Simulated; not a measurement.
# Si5N: a trial structure relaxed, part 2 of 2

Aim: relax a trial structure of Si5N and see where it ends.

DFT PBE, scalar-relativistic, plane waves, PAW. The steps go on from the part before.

### Step 5. Spin check on a coarse mesh

input.yaml

```yaml
crystal:
  lattice:
    - [0.0, 3.7852756247, 3.7852756247]
    - [3.7852756247, 0.0, 3.7852756247]
    - [3.7852756247, 3.7852756247, 0.0]
  atoms:
    - { symbol: Si, position: [0.3613575395, 0.9159273815, 0.3613575395] }
    - { symbol: Si, position: [0.3613575395, 0.3613575395, 0.3613575395] }
    - { symbol: Si, position: [0.9159273815, 0.3613575395, 0.3613575395] }
    - { symbol: Si, position: [0.3613575395, 0.3613575395, 0.9159273815] }
    - { symbol: Si, position: [0.0, 0.0, 0.0] }
    - { symbol: "N", position: [0.5, 0.5, 0.5], spin: 1.0 }
basis:
  ecutwfc: 420
kpoints:
  mp_grid: { grid: [4, 4, 4] }
hamiltonian:
  xc: pbe
scf:
  occupations: { method: gaussian, width: 0.1 }
  lower_state_search: "off"
output:
  forces: true
  stress: true
  eigenvalues: true
  populations: true
magnetization:
  spin_polarized: true
```

On the command line:

```sh
$ dft run input.yaml --threads 1 --pin off --max-ram 2560MiB --backend cpu --events-out ev --progress --plain --runs-dir out
```

What it wrote, shortened:

```text
[...]
SCF converged after 16 iterations
Magnetization: 0.0000 μB (12.5000 up, 12.5000 down)
Absolute magnetization: 0.0000 μB (∫|ρ↑−ρ↓|, with the PAW one-centre terms)
Spin contamination: 0.0000 ħ² per cell (⟨S²⟩ above its minimum at these occupations)
[...]
--- Löwdin populations: 6 sites ---
  site symbol       q [e]    m [muB]
     0     Si      3.6185     0.0000
     1     Si      3.6185     0.0000
     2     Si      3.6185     0.0000
     3     Si      3.6185     0.0000
     4     Si      4.2004    -0.0000
     5      N      5.8327    -0.0000
  spilling = 0.019709 (of n_electrons = 25.000000)
```

Run time: 7.3 s. Hardware: 1 thread of Intel Xeon at 2.70GHz, shared host; peak memory 0.35 GiB.

Site by site:

```csv
atom,Löwdin electrons
Si1,3.62
Si2,3.62
Si3,3.62
Si4,3.62
Si5,4.20
N6,5.83
```

The Löwdin counts miss 0.49 of the 25 electrons, which the atomic orbitals do not span, so they are no charges.

The same cell is solved with trial moments on N. The largest site moment that stays is 0.00 μB and the cell's total 0.00 μB. The workflow keeps spin only above 0.25 μB on a site, so the next run goes without spin.

### Step 6. Final relaxation

The end of the coarse run is made exact in the group found at a tolerance of 0.06 Å and reduced to its primitive cell.

input.yaml, as its differences from that of step 5:

```diff
@@ -11,3 +11,3 @@
     - { symbol: Si, position: [0.0, 0.0, 0.0] }
-    - { symbol: "N", position: [0.5, 0.5, 0.5], spin: 1.0 }
+    - { symbol: "N", position: [0.5, 0.5, 0.5] }
 basis:
@@ -15,3 +15,3 @@
 kpoints:
-  mp_grid: { grid: [4, 4, 4] }
+  mp_grid: { grid: [8, 8, 8] }
 hamiltonian:
@@ -20,3 +20,2 @@
   occupations: { method: gaussian, width: 0.1 }
-  lower_state_search: "off"
 output:
@@ -25,4 +24,6 @@
   eigenvalues: true
-  populations: true
-magnetization:
-  spin_polarized: true
+relax:
+  adjacent_minimum: "off"
+  f_tol: 0.01
+  max_steps: 80
+  cell: { stress_tol: 0.05 }
```

On the command line:

```sh
$ dft run input.yaml --threads 1 --pin off --max-ram 2560MiB --backend cpu --events-out ev --progress --plain --runs-dir out
```

What it wrote:

```text
Warning: RAYON_NUM_THREADS=1 ignored (pool sized by the plan → 1); use --threads N
[... 9 set-up lines as earlier in the session ...]
Crystal: 6 atoms, lattice volume = 108.473 Å³
Basis set: ecut = 420 eV, 2109 PW (Γ), exchange–correlation on 72×72×72 points (8 copies of the dense FFT grid, shifted against one another)
Bands: 19, of which v1, the nominal top of the filled ones, is band 13 counted from 1 (12 counted from 0)
[... 1 set-up line as earlier in the session ...]
Space group: F-43m (ITA 216), of the structure as read, at distance tolerance 4.8e-5 Å
k-points: 29 of 512 (time reversal used)
[... 8 set-up lines as earlier in the session ...]
SCF iter   1: F=—  HF=-3558.228109 eV  |F-HF|=—  |Δ(HF+E_count)|=         —  Δρ=7.01e-3  dr2=1.29e-1  ethr=1.77e-3  ⟨swp⟩=6.4  Hψ=3448  notcnv=0
preconditioner: auto → LDOS  [metal: Δε(μ)=0.039 eV  Ē_g=7.967 eV  σ=0.100 eV  W_gap=0.22  n_scr=14 (ndim 8)  ℏωp=17.1 eV  f_vac=0.015  D(μ)=5.00/eV (n_scr^D=58)  β→1.0]
SCF iter   2: F=—  HF=-3558.208476 eV  |F-HF|=—  |Δ(HF+E_count)|=   1.96e-2  Δρ=3.13e-3  dr2=1.78e-2  ethr=5.14e-4  ⟨swp⟩=2.4  Hψ=1057  notcnv=0  defer=25
SCF iter   3: F=—  HF=-3558.207203 eV  |F-HF|=—  |Δ(HF+E_count)|=   1.27e-3  Δρ=1.41e-3  dr2=5.50e-3  ethr=7.11e-5  ⟨swp⟩=2.8  Hψ=897  notcnv=0  defer=25
SCF iter   4: F=—  HF=-3558.205989 eV  |F-HF|=—  |Δ(HF+E_count)|=   1.21e-3  Δρ=2.83e-4  dr2=1.98e-4  ethr=2.20e-5  ⟨swp⟩=2.1  Hψ=724  notcnv=0  defer=25
SCF iter   5: F=—  HF=-3558.205981 eV  |F-HF|=—  |Δ(HF+E_count)|=   7.86e-6  Δρ=7.84e-5  dr2=5.83e-6  ethr=7.92e-7  ⟨swp⟩=2.4  Hψ=834  notcnv=0  defer=25
SCF iter   6: F=—  HF=-3558.206011 eV  |F-HF|=—  |Δ(HF+E_count)|=   2.91e-5  Δρ=1.15e-5  dr2=2.87e-7  ethr=2.33e-8  ⟨swp⟩=2.4  Hψ=885  notcnv=0  defer=31
SCF iter   7: F=-3558.206011 eV  HF=-3558.206011 eV  |F-HF|=2.31e-10  |Δ(HF+E_count)|=   2.71e-8  Δρ=2.03e-6  dr2=3.86e-9  ethr=4.00e-10  ⟨swp⟩=10.1  Hψ=3002  notcnv=0
SCF 1 converged in 7 iterations: F = -3558.206011 eV  dr2 = 3.86e-9
relax step   1: F+E_penalty+E_count = -3558.20601061 eV  Δ(F+E_penalty+E_count) = +0.000e0 eV  max|allowed force component| = 1.159e-1 eV/Å  Δτ_max = 0.0000 Å  P = +0.248 GPa  Ω = 108.473 Å³  (7 SCF iters, dr2 threshold 1.00e-7 eV, accepted)
Crystal: 6 atoms, lattice volume = 108.571 Å³
[... 2 set-up lines as earlier in the session ...]
iter 1 solved again at ethr=1.75e-6 eV; its pass at ethr=3.10e-3 eV (dr2=4.37e-4 eV) is discarded
SCF iter   1: F=—  HF=-3558.207647 eV  |F-HF|=—  |Δ(HF+E_count)|=         —  Δρ=5.67e-4  dr2=4.43e-4  ethr=1.75e-6  ⟨swp⟩=1.4  Hψ=2999  notcnv=0
preconditioner: auto → LDOS  [metal: Δε(μ)=0.023 eV  Ē_g=7.958 eV  σ=0.100 eV  W_gap=0.13  n_scr=14 (ndim 8)  ℏωp=17.1 eV  f_vac=0.014  D(μ)=5.28/eV (n_scr^D=58)  β→1.0]
SCF iter   2: F=—  HF=-3558.207574 eV  |F-HF|=—  |Δ(HF+E_count)|=   7.38e-5  Δρ=1.65e-4  dr2=2.84e-5  ethr=1.75e-6  ⟨swp⟩=2.8  Hψ=971  notcnv=0
SCF iter   3: F=—  HF=-3558.207573 eV  |F-HF|=—  |Δ(HF+E_count)|=   9.30e-7  Δρ=5.17e-5  dr2=6.24e-6  ethr=1.14e-7  ⟨swp⟩=2.2  Hψ=891  notcnv=0
SCF iter   4: F=-3558.207571 eV  HF=-3558.207571 eV  |F-HF|=1.03e-7  |Δ(HF+E_count)|=   1.19e-6  Δρ=1.45e-5  dr2=2.10e-7  ethr=2.40e-9  ⟨swp⟩=5.0  Hψ=3000  notcnv=0
SCF 2 converged in 4 iterations: F = -3558.207571 eV  dr2 = 2.10e-7
relax step   2: F+E_penalty+E_count = -3558.20757128 eV  Δ(F+E_penalty+E_count) = -1.561e-3 eV  max|allowed force component| = 6.592e-2 eV/Å  Δτ_max = 0.0024 Å  P = +0.152 GPa  Ω = 108.571 Å³  energy of the carried Pulay correction = -5.921e-5 eV  (4 SCF iters, dr2 threshold 6.00e-7 eV, accepted)
Crystal: 6 atoms, lattice volume = 108.733 Å³
iter 1 solved again at ethr=3.07e-6 eV; its pass at ethr=3.10e-3 eV (dr2=7.68e-4 eV) is discarded
SCF iter   1: F=—  HF=-3558.208415 eV  |F-HF|=—  |Δ(HF+E_count)|=         —  Δρ=7.62e-4  dr2=7.69e-4  ethr=3.07e-6  ⟨swp⟩=1.4  Hψ=2997  notcnv=0
preconditioner: auto → LDOS  [metal: Δε(μ)=0.004 eV  Ē_g=7.957 eV  σ=0.100 eV  W_gap=0.02  n_scr=14 (ndim 8)  ℏωp=17.1 eV  f_vac=0.014  D(μ)=5.31/eV (n_scr^D=58)  β→1.0]
SCF iter   2: F=—  HF=-3558.208237 eV  |F-HF|=—  |Δ(HF+E_count)|=   1.78e-4  Δρ=2.08e-4  dr2=4.78e-5  ethr=3.07e-6  ⟨swp⟩=2.6  Hψ=951  notcnv=0
SCF iter   3: F=—  HF=-3558.208267 eV  |F-HF|=—  |Δ(HF+E_count)|=   3.07e-5  Δρ=6.51e-5  dr2=8.87e-6  ethr=1.91e-7  ⟨swp⟩=2.8  Hψ=982  notcnv=0
SCF iter   4: F=—  HF=-3558.208266 eV  |F-HF|=—  |Δ(HF+E_count)|=   1.53e-6  Δρ=1.74e-5  dr2=3.51e-7  ethr=3.55e-8  ⟨swp⟩=2.1  Hψ=760  notcnv=0
SCF iter   5: F=-3558.208266 eV  HF=-3558.208266 eV  |F-HF|=9.48e-9  |Δ(HF+E_count)|=   4.95e-8  Δρ=3.62e-6  dr2=2.24e-8  ethr=1.09e-9  ⟨swp⟩=6.2  Hψ=2657  notcnv=0
SCF 3 converged in 5 iterations: F = -3558.208266 eV  dr2 = 2.24e-8
relax step   3: F+E_penalty+E_count = -3558.20826577 eV  Δ(F+E_penalty+E_count) = -6.945e-4 eV  max|allowed force component| = 1.461e-4 eV/Å  Δτ_max = 0.0031 Å  P = +0.004 GPa  Ω = 108.733 Å³  energy of the carried Pulay correction = -1.577e-4 eV  (5 SCF iters, dr2 threshold 2.72e-7 eV, accepted)
Initial wavefunctions: pseudopotential atomic-orbital guess (no wavefunctions were taken with the density)
iter 1 solved again at ethr=6.03e-7 eV; its pass at ethr=3.10e-3 eV (dr2=1.51e-4 eV) is discarded
SCF iter   1: F=—  HF=-3558.208425 eV  |F-HF|=—  |Δ(HF+E_count)|=         —  Δρ=7.40e-6  dr2=2.62e-8  ethr=6.03e-7  ⟨swp⟩=3.2  Hψ=4856  notcnv=0
eigensolver tolerance schedule: the retry pair's looser diagonalisation over-reported the residual by 5746.35 of it (diagonalisation noise at an unbounded share of the residual, at the tolerance the schedule requests for it); recorded, not acted on — ethr = c·dr2/N_el stays at c = 1.0e-1
preconditioner: auto → LDOS  [metal: Δε(μ)=0.006 eV  Ē_g=7.958 eV  σ=0.100 eV  W_gap=0.03  n_scr=14 (ndim 8)  ℏωp=17.1 eV  f_vac=0.014  D(μ)=5.30/eV (n_scr^D=58)  β→1.0]
SCF iter   2: F=—  HF=-3558.208458 eV  |F-HF|=—  |Δ(HF+E_count)|=   3.28e-5  Δρ=3.52e-6  dr2=2.02e-8  ethr=1.05e-10  ⟨swp⟩=3.1  Hψ=1281  notcnv=0
SCF iter   3: F=—  HF=-3558.208458 eV  |F-HF|=—  |Δ(HF+E_count)|=   4.07e-9  Δρ=1.15e-6  dr2=2.53e-9  ethr=8.08e-11  ⟨swp⟩=2.8  Hψ=981  notcnv=0
SCF iter   4: F=—  HF=-3558.208458 eV  |F-HF|=—  |Δ(HF+E_count)|=  1.08e-10  Δρ=4.12e-7  dr2=3.40e-10  ethr=1.01e-11  ⟨swp⟩=2.1  Hψ=695  notcnv=0
SCF iter   5: F=-3558.208458 eV  HF=-3558.208458 eV  |F-HF|=1.91e-11  |Δ(HF+E_count)|=  4.41e-11  Δρ=1.46e-7  dr2=3.14e-11  ethr=1.00e-12  ⟨swp⟩=4.7  Hψ=2531  notcnv=0
SCF 4 converged in 5 iterations: F = -3558.208458 eV  dr2 = 3.14e-11
relax step   4: F+E_penalty+E_count = -3558.20845811 eV  Δ(F+E_penalty+E_count) = -1.923e-4 eV  max|allowed force component| = 1.294e-4 eV/Å  Δτ_max = 0.0000 Å  P = +0.008 GPa  Ω = 108.733 Å³  stress off target by 7.72e-3 GPa  SCF on the basis re-selected at this cell (its energy is not comparable with the rows above)  (5 SCF iters)
basis re-selected at this cell: Δ(F+E_penalty+E_count) = -1.923e-4 eV, ΔP = +0.003 GPa vs the last step (what re-selecting the basis moved, of the pressure what is left beyond the Pulay correction that the steps carried, after the strain that the cell walked since its last selection, with what the two solves' SCF thresholds leave and, on support functions, any second-order correction that the steps lacked; it is no measure of the basis error at this ecutwfc). This SCF's stress stands 7.72e-3 GPa from its target on what of the cell is left free (relax.cell.stress_tol is 5.00e-2 GPa) and its largest allowed force component is 1.29e-4 eV/Å (relax.f_tol is 1.00e-2 eV/Å): within both
SCF converged after 5 iterations
Free energy (F): -3558.208458 eV
Harris-Foulkes:  -3558.208458 eV  (|F-HF|=1.91e-11)
Internal energy: -3558.181947 eV  (E = F + TS)
E sigma→0 (E₀):  -3558.195203 eV
Entropy (-TS):   -0.026511 eV (-4.418 meV/atom)
Fermi energy:    6.826233 eV
--- Per-component energies (eV) ---
  E_band       = 1.513949
  E_kinetic    = 333.917463
  E_local      = -553.534067  (includes V_loc(G=0)·N_el)
  E_nonlocal   = 172.565607
  E_hartree    = 193.733551
  E_xc         = -335.614676
  E_vxc        = -309.499204  (∫ρ·V_xc dr)
  E_paw        = -2688.758542  (= ΣΔE_a)
  E_vpaw       = -29.403082  (= ΣTr[D̂ρ^β])
  E_aug_tail   = 0.000132  (compensation charges beyond the density's cutoff)
  E_ewald      = -680.491416
  E_smearing   = -0.026511  (= −TS)
  E_closure    = 0.000000  (closes the sum)
  Σ components = -3558.208458   (vs F -3558.208458, Δ=0.00e0)
--- Forces (eV/Å), atoms counted from 1 ---
  atom   1  Si     0.00012943    -0.00012943     0.00012943
  atom   2  Si    -0.00012943    -0.00012943    -0.00012943
  atom   3  Si    -0.00012943     0.00012943     0.00012943
  atom   4  Si     0.00012943     0.00012943    -0.00012943
  atom   5  Si     0.00000000     0.00000000     0.00000000
  atom   6  N     -0.00000000    -0.00000000    -0.00000000
  max |Σ_I F_I| component: 9.16e-16 eV/Å
--- Stress (GPa, compression-positive) ---
        0.007716      -0.000000      -0.000000
       -0.000000       0.007716      -0.000000
       -0.000000      -0.000000       0.007716
  P = ⅓ Tr σ = 0.0077 GPa (0.077 kbar)
--- Band table (eV; the first three rows and the last of 29) ---
  k-point 0: bands = ["-11.9948", "-5.1618", "-2.2036", "-2.2036", "-2.2036", "0.6092", "1.4682", "1.4682", "1.4682", "4.9803", "4.9803", "5.5446", "5.5446", "5.5446", "6.9344", "10.6176", "10.6176", "10.6176", "13.3265"]
  k-point 1: bands = ["-11.9835", "-5.2141", "-2.2307", "-2.2307", "-2.1547", "0.1749", "1.5046", "1.5046", "2.0201", "4.7525", "4.7525", "5.2386", "5.9815", "5.9815", "7.5713", "10.1824", "10.6229", "10.6229", "12.0403"]
  k-point 2: bands = ["-11.9557", "-5.3316", "-2.2930", "-2.2930", "-2.1147", "-0.1595", "1.5643", "1.5643", "2.4795", "4.6802", "4.6802", "5.3023", "6.6008", "6.6008", "8.7120", "9.3579", "10.3174", "10.3174", "11.1017"]
  k-point 28: bands = ["-11.8903", "-5.4760", "-2.9584", "-2.7600", "-1.0655", "-0.5813", "0.5575", "2.2531", "4.1389", "4.6356", "5.4454", "5.6947", "7.1237", "8.0679", "8.3393", "8.7372", "9.1909", "10.2101", "10.2126"]
--- Relaxed structure (3 steps of the walk, 3 accepted, 1 SCFs on fresh bases) ---
  F+E_penalty+E_count = -3558.20845811 eV   max|allowed force component| = 1.294e-4 eV/Å   (the final SCF, on the basis selected at the relaxed cell)
  cell:  # Å, volume = 108.7327 Å³
    - [1.5126885722658782e-34, 3.7882920297987055, 3.7882920297987055]
    - [3.7882920297987055, 2.5476860164477946e-34, 3.7882920297987055]
    - [3.7882920297987055, 3.7882920297987055, 2.022225775555437e-34]
  atoms:
    - { symbol: Si, position: [0.36093754994211596, 0.917187350173652, 0.360937549942116] }
    - { symbol: Si, position: [0.36093754994211596, 0.36093754994211596, 0.36093754994211596] }
    - { symbol: Si, position: [0.917187350173652, 0.36093754994211596, 0.360937549942116] }
    - { symbol: Si, position: [0.36093754994211596, 0.36093754994211596, 0.917187350173652] }
    - { symbol: Si, position: [-1.909508104528833e-20, -2.8642621567916e-20, 1.9095081045280603e-20] }
    - { symbol: N, position: [0.49999999999999994, 0.49999999999999994, 0.49999999999999994] }
```

It took 26 s on 1 thread of Intel Xeon at 2.70GHz, shared host; peak memory 0.38 GiB.

Step by step:

```
step  energy from step 1 (eV/cell)  largest force component (eV/Å)  pressure (GPa)  volume (Å³)
   1                        0.0000                          0.1159            0.25       108.47
   2                       -0.0016                          0.0659            0.15       108.57
   3                       -0.0023                          0.0001            0.00       108.73
   4                       -0.0024                          0.0001            0.01       108.73
```

Step 1 is the start. Step 4 repeats the geometry before it on a plane-wave basis chosen anew for that cell, so its energy need not be comparable with the rows above.

Lengths and angles in the start's conventional setting:

|  | before | after | change |
| --- | --- | --- | --- |
| a (Å) | 7.571 | 7.577 | +0.1 % |
| b (Å) | 7.571 | 7.577 | +0.1 % |
| c (Å) | 7.571 | 7.577 | +0.1 % |
| volume (Å³/atom) | 18.08 | 18.12 | +0.2 % |
| shortest distance (Å) | 1.818 | 1.825 | +0.4 % |
| space group (0.01 Å) | F-43m | F-43m | same |

The run keeps the 24 symmetry operations of the start, so it could not have lowered the symmetry.

### Step 7. Changing settings: basis.precision f64, eigensolver.kind davidson

input.yaml, as its differences from that of step 6:

```diff
@@ -14,2 +14,3 @@
   ecutwfc: 420
+  precision: f64
 kpoints:
@@ -20,6 +21,7 @@
   occupations: { method: gaussian, width: 0.1 }
+  eigensolver: { kind: davidson }
 output:
   forces: true
+  eigenvalues: true
   stress: true
-  eigenvalues: true
 relax:
```

On the command line:

```sh
$ dft run input.yaml --threads 1 --pin off --max-ram 2560MiB --backend cpu --events-out ev --progress --plain --runs-dir out
```

What it wrote, shortened:

```text
Warning: RAYON_NUM_THREADS=1 ignored (pool sized by the plan → 1); use --threads N
[...]
[... 4 set-up lines as earlier in the session ...]
[...]
Crystal: 6 atoms, lattice volume = 108.473 Å³
[...]
  atoms:
    - { symbol: Si, position: [0.3609377599541377, 0.9171867201375867, 0.3609377599541377] }
    - { symbol: Si, position: [0.3609377599541377, 0.3609377599541377, 0.3609377599541377] }
    - { symbol: Si, position: [0.9171867201375867, 0.3609377599541377, 0.3609377599541377] }
    - { symbol: Si, position: [0.3609377599541377, 0.3609377599541377, 0.9171867201375867] }
    - { symbol: Si, position: [9.547540522632899e-21, 4.3182960471807554e-33, -3.819016209055524e-20] }
    - { symbol: N, position: [0.49999999999999994, 0.49999999999999994, 0.49999999999999994] }
```

Wall time 35 s (1 thread of Intel Xeon at 2.70GHz, shared host); peak memory 0.36 GiB.

```csv
run,ending,energy change,pressure (GPa),gap (eV),force (eV/Å),cycles,time
step 6,converged,0,0.0,0.00,0.00,-,26 s
variant,converged,0.0 meV/atom,0.0,0.00,0.00,-,35 s
```

With the changed arithmetic precision and solver the energy agrees within 0.5 meV/atom.

### Step 8. What came out

The summary covers parts 1 to 2. Changes of volume or cell count from the first structure of part 1.

| quantity | value |
| --- | --- |
| symmetry at the end (tolerance 0.05 Å) | space group F-43m (No. 216) |
| conventional cell | a = 7.577 Å, b = 7.577 Å, c = 7.577 Å, α = 90.00°, β = 90.00°, γ = 90.00° |
| volume | 18.12 Å³/atom |
| energy over the elements (uncorrected; H, N, O, F and Cl as molecules) | +0.81 eV/atom |
| gap on the mesh | none (metal) |

**Reading.** The space group F-43m (No. 216) is kept, and the volume per atom grows by 32.3 % from the first guess. With a positive formation energy it can't be a ground state. No finished test with a distortion of lower symmetry is shown, so the end may be a saddle point. A spin-polarised run here lost its starting moments, which speaks against magnetism, though one start doesn't rule it out. Where forces pass 15 eV/Å atoms stand far too close, the PAW spheres overlap strongly and those numbers are rough. Other magnetic orders were not searched.
